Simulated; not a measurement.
Task: an atomisation energy of IZn, with the program's Python interface. Give the script and its output. Use (for the species named): r2scan0, def2-TZVP basis, multiplicity 2.

```xyz
2

Zn    0.0000    0.0000    0.0000
I     0.0000    0.0000    2.5000
```

Script `izn.py`:
```python
'''Energy to split IZn into its atoms.'''

from collections import Counter
import logging
import sys

import dft as az
from ase import Atoms

logging.basicConfig(stream=sys.stdout, format='[%(levelname)s] %(message)s')
logger = logging.getLogger('run')
logger.setLevel(logging.INFO)


def energy_of(molecule, charge=0, unpaired=0):
    calc = molecule.calculation().basis(gaussian='def2-TZVP').functional('r2scan0')
    if charge:
        calc = calc.charge(charge)
    if unpaired:
        calc = calc.spin('collinear', total=unpaired)
    return calc.run().report['free_energy_ev']


def main() -> None:
    atoms = Atoms(['Zn', 'I'], positions=[
        [0.0, 0.0, 0.0],
        [0.0, 0.0, 2.5],
    ])
    geometry = az.Crystal.molecule_from_ase(atoms)

    # Hund ground states
    unpaired = {'Zn': 0, 'I': 1}
    counts = Counter(site.symbol for site in geometry.cartesian_sites)
    atom_energy = {s: energy_of(az.Crystal.molecule().atom(s, (0, 0, 0)), 0, unpaired[s]) for s in counts}
    whole = energy_of(geometry, 0, 1)
    for s, e in atom_energy.items():
        logger.info(f'{s:2s} x{counts[s]}  {e:14.5f} eV')
    logger.info(f'IZn: {whole:.5f} eV')
    split = sum(counts[s] * e for s, e in atom_energy.items()) - whole
    logger.info(f'atomisation energy (no zero-point term): {23.060548 * split:.1f} kcal/mol, {split / sum(counts.values()):.3f} eV an atom')


if __name__ == '__main__':
    main()
```

```console
$ python izn.py
[INFO] Zn x1    -48418.20256 eV
[INFO] I  x1     -8102.79055 eV
[INFO] IZn: -56522.63771 eV
[INFO] atomisation energy (no zero-point term): 37.9 kcal/mol, 0.822 eV an atom
```

37.9 kcal/mol from the electronic energies, without the zero-point term.

Total energies depend on the basis set; only differences at equal settings carry meaning. The geometry is a force-field or estimated start, not a minimum of this method, and the basis set is short of its limit. All parts are taken at fixed geometry, without zero-point energy. def2 sets replace the cores of elements past krypton by effective core potentials. The species is open-shell (spin multiplicity 2). The spin-orbit lowering of heavy atoms is left out. The spin state was assumed, and another may lie lower. It ran for 15 s on 1 thread of Intel(R) Xeon(R) Processor @ 2.30GHz, with other jobs on the host, peak memory 0.41 GiB.
